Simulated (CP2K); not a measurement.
# GaAsH4 (SMILES [GaH2][AsH2]): PM3

Aim: the energy change on altering one bond length of GaAsH4 at PM3, from 2 runs. Input form: an ASE script.

Program for the calculation: CP2K 2026.2.

4 further runs of the same task are left out: 2 that didn't finish, 2 set aside as unsound or not needed.

### 1 The structure to begin with

GaAsH4: 6 atoms, total charge 0, spin state singlet. SMILES: `[GaH2][AsH2]`. The shape comes from GFN2-xTB, which is rough for such elements, and wasn't checked as a minimum.

Bond lengths: Ga1–As2 2.424 Å, Ga1–H3 1.610 Å, Ga1–H4 1.609 Å, As2–H5 1.509 Å, As2–H6 1.513 Å. Angles: Ga1–As2–H5 86.7°, Ga1–As2–H6 86.8°, As2–Ga1–H3 124.5°, As2–Ga1–H4 128.6°, H5–As2–H6 89.0°, H3–Ga1–H4 106.9°.

### 2 Energy and gradient at PM3

The input, cp2k_ase.py:

```python
import numpy as np
from ase import Atoms
from ase.calculators.cp2k import CP2K

atoms = Atoms(['Ga', 'As', 'H', 'H', 'H', 'H'],
              positions=[(-0.464760, -0.770390, -0.271560),
                         (0.369240, 1.500550, -0.427600),
                         (0.116920, -1.888760, 0.729810),
                         (-1.665560, -1.457060, -1.093730),
                         (1.693460, 0.952870, 0.046150),
                         (-0.049290, 1.662800, 1.016930)])
atoms.set_cell([13.4, 13.6, 12.1])
atoms.center()
cp2k_input = """
&FORCE_EVAL
 METHOD QUICKSTEP
 &DFT
  ! Quickstep
  &QS
   METHOD PM3
   EPS_DEFAULT 1.0E-10
   &SE
    &COULOMB
     CUTOFF [angstrom] 50
     RC_RANGE [angstrom] 0
    &END COULOMB
    &EXCHANGE
     CUTOFF [angstrom] 50
     RC_RANGE [angstrom] 0
    &END EXCHANGE
   &END SE
  &END QS
  &POISSON
   PERIODIC NONE
   POISSON_SOLVER ANALYTIC
  &END POISSON
  &SCF
   SCF_GUESS ATOMIC
   EPS_SCF 1.0E-06
   MAX_SCF 40
   &OT
    MINIMIZER DIIS
    PRECONDITIONER FULL_ALL
   &END OT
   &OUTER_SCF
    EPS_SCF 1.0E-06
    MAX_SCF 5
   &END OUTER_SCF
  &END SCF
  &PRINT
   &MOMENTS
    PERIODIC F
    REFERENCE COM
    MAX_MOMENT 1
   &END MOMENTS
   &MO_CUBES
    NLUMO 3
    NHOMO -1
    WRITE_CUBE F
   &END MO_CUBES
   &HIRSHFELD OFF
   &END HIRSHFELD
  &END PRINT
 &END DFT
 ! atoms, cell and kinds
 &SUBSYS
 &END SUBSYS
&END FORCE_EVAL
"""
calc = CP2K(command="cp2k.psmp -s", label="calc", inp=cp2k_input, basis_set=None, basis_set_file=None, potential_file=None, pseudo_potential=None, xc=None, cutoff=None, max_scf=None, charge=None, uks=False,
            force_eval_method=None, print_level="LOW", poisson_solver=None, stress_tensor=False)
atoms.calc = calc
e = atoms.get_potential_energy()
f = atoms.get_forces()
print(f"energy = {e:.6f} eV")
print("forces (eV/angstrom):")
for s, v in zip(atoms.get_chemical_symbols(), f):
    print(f"{s:2s} {v[0]:10.5f} {v[1]:10.5f} {v[2]:10.5f}")
```

The run is started by

```bash
$ OMP_NUM_THREADS=1 python cp2k_ase.py
```

Log:

```text
energy = -244.046214 eV
forces (eV/angstrom):
Ga    0.38592    0.92868    0.19427
As   -0.31385   -0.70401   -0.36485
H     0.06456    0.00558   -0.00393
H    -0.01687    0.10914   -0.04994
H     0.27744   -0.23283   -0.08195
H    -0.39720   -0.10656    0.30640
```

calc.out, shortened:

```text
CP2K| version string:                                       CP2K version 2026.2
[...]
 GLOBAL| Method name                                                        CP2K
[...]
 GLOBAL| Run type                                                   ENERGY_FORCE
[...]
 *** WARNING in qs_kind_types.F:2264 :: Information provided in the input ***
 *** file regarding BASIS for KIND <Ga> will be ignored!                  ***
 *** WARNING in qs_kind_types.F:2264 :: Information provided in the input ***
 *** file regarding BASIS for KIND <As> will be ignored!                  ***
 *** WARNING in qs_kind_types.F:2264 :: Information provided in the input ***
 *** file regarding BASIS for KIND <H> will be ignored!                   ***
[...]
  *** SCF run converged in     7 steps ***
[...]
 SE_DIPOLE| Moment [Debye]         -1.05862257      -1.55949113      -0.79756496
 SE_DIPOLE| Derivative [a.u.]       0.00000000       0.00000000       0.00000000
 *** WARNING in qs_scf_post_se.F:140 :: Printing of MO cube files not ***
 *** implemented for Semi-Empirical method.                           ***
 ENERGY| Total FORCE_EVAL ( QS ) energy [hartree]             -8.968533717107082
[...]
```

Wall time 2 s (1 thread of Arm Neoverse N1, shared host); peak memory 0.14 GiB.

### 3 The distorted shape, same level

The input, run.py:

```python
import numpy as np
from ase import Atoms
from ase.calculators.cp2k import CP2K

atoms = Atoms(['Ga', 'As', 'H', 'H', 'H', 'H'],
              positions=[(-0.332374, -0.825143, -0.224198),
                         (0.501626, 1.445797, -0.380238),
                         (0.249306, -1.943513, 0.777172),
                         (-1.533174, -1.511813, -1.046368),
                         (1.693460, 0.952870, 0.046150),
                         (0.083096, 1.608047, 1.064292)])
atoms.set_cell([13.2, 13.6, 12.1])
atoms.center()
template = """
&FORCE_EVAL
  METHOD QUICKSTEP
  &DFT
    CHARGE 0
    MULTIPLICITY 1
    ! Quickstep
    &QS
      METHOD PM3
      EPS_DEFAULT 1.0E-10
      &SE
        &COULOMB
          CUTOFF [angstrom] 50
          RC_RANGE [angstrom] 0
        &END COULOMB
        &EXCHANGE
          CUTOFF [angstrom] 50
          RC_RANGE [angstrom] 0
        &END EXCHANGE
      &END SE
    &END QS
    &POISSON
      PERIODIC NONE
      POISSON_SOLVER ANALYTIC
    &END POISSON
    &SCF
      SCF_GUESS ATOMIC
      EPS_SCF 1.0E-06
      MAX_SCF 40
      &OT ON
        MINIMIZER DIIS
        PRECONDITIONER FULL_ALL
      &END OT
      &OUTER_SCF
        EPS_SCF 1.0E-06
        MAX_SCF 5
      &END OUTER_SCF
    &END SCF
    &PRINT
      &MOMENTS
        PERIODIC F
        REFERENCE COM
        MAX_MOMENT 1
      &END MOMENTS
      &MO_CUBES
        NLUMO 3
        NHOMO -1
        WRITE_CUBE F
      &END MO_CUBES
      &HIRSHFELD OFF
      &END HIRSHFELD
    &END PRINT
  &END DFT
  ! atoms, cell and kinds
  &SUBSYS
  &END SUBSYS
&END FORCE_EVAL
"""
calculator = CP2K(command="cp2k.psmp -s", label="mol", inp=template, basis_set=None, basis_set_file=None, potential_file=None, pseudo_potential=None, xc=None, cutoff=None, max_scf=None, charge=None, uks=False,
            force_eval_method=None, print_level="LOW", poisson_solver=None, stress_tensor=False)
atoms.calc = calculator
print("E / eV:", round(atoms.get_potential_energy(), 6))
forces = atoms.get_forces()
print(np.array2string(forces, precision=5, suppress_small=True))
print("largest force / (eV/A): %.4f" % np.linalg.norm(forces, axis=1).max())
```

The run is started by

```bash
$ OMP_NUM_THREADS=1 python run.py
```

Log:

```text
E / eV: -243.800947
[[ 0.35572  0.93163  0.16734]
 [-2.63429  0.21331 -1.13164]
 [ 0.07081  0.00647 -0.01143]
 [-0.03179  0.11012 -0.03066]
 [ 2.63534 -1.14405  0.74895]
 [-0.39579 -0.11747  0.25744]]
largest force / (eV/A): 2.9690
```

mol.out, shortened:

```text
CP2K| version string:                                       CP2K version 2026.2
[...]
 GLOBAL| Method name                                                        CP2K
[...]
 GLOBAL| Run type                                                   ENERGY_FORCE
[...]
 *** WARNING in qs_kind_types.F:2264 :: Information provided in the input ***
 *** file regarding BASIS for KIND <Ga> will be ignored!                  ***
 *** WARNING in qs_kind_types.F:2264 :: Information provided in the input ***
 *** file regarding BASIS for KIND <As> will be ignored!                  ***
 *** WARNING in qs_kind_types.F:2264 :: Information provided in the input ***
 *** file regarding BASIS for KIND <H> will be ignored!                   ***
[...]
  *** SCF run converged in     8 steps ***
[...]
 SE_DIPOLE| Moment [Debye]         -1.12887128      -1.65696944      -0.75363539
 SE_DIPOLE| Derivative [a.u.]       0.00000000       0.00000000       0.00000000
 *** WARNING in qs_scf_post_se.F:140 :: Printing of MO cube files not ***
 *** implemented for Semi-Empirical method.                           ***
 ENERGY| Total FORCE_EVAL ( QS ) energy [hartree]             -8.959520326788761
[...]
```

It took 2 s on 1 thread of Arm Neoverse N1, shared host; peak memory 0.14 GiB.

### 4 Summary of results

Level: PM3.

| quantity | value |
| --- | --- |
| first shape: total energy | -8.96853 Eh |
| first shape: dipole moment | 2.05 D |
| first shape: heat of formation | 74.2 kcal/mol |
| distorted shape: total energy | -8.95952 Eh |
| distorted shape: dipole moment | 2.14 D |
| distorted shape: heat of formation | 79.8 kcal/mol |
| energy change with the As2–H5 bond shortened from 1.509 to 1.358 Å | 0.245 eV |

**Reading.** With the As2–H5 bond shortened from 1.509 to 1.358 Å the energy rises by 0.25 eV (5.7 kcal/mol). The first shape isn't relaxed at this level, so the change isn't measured from a minimum.
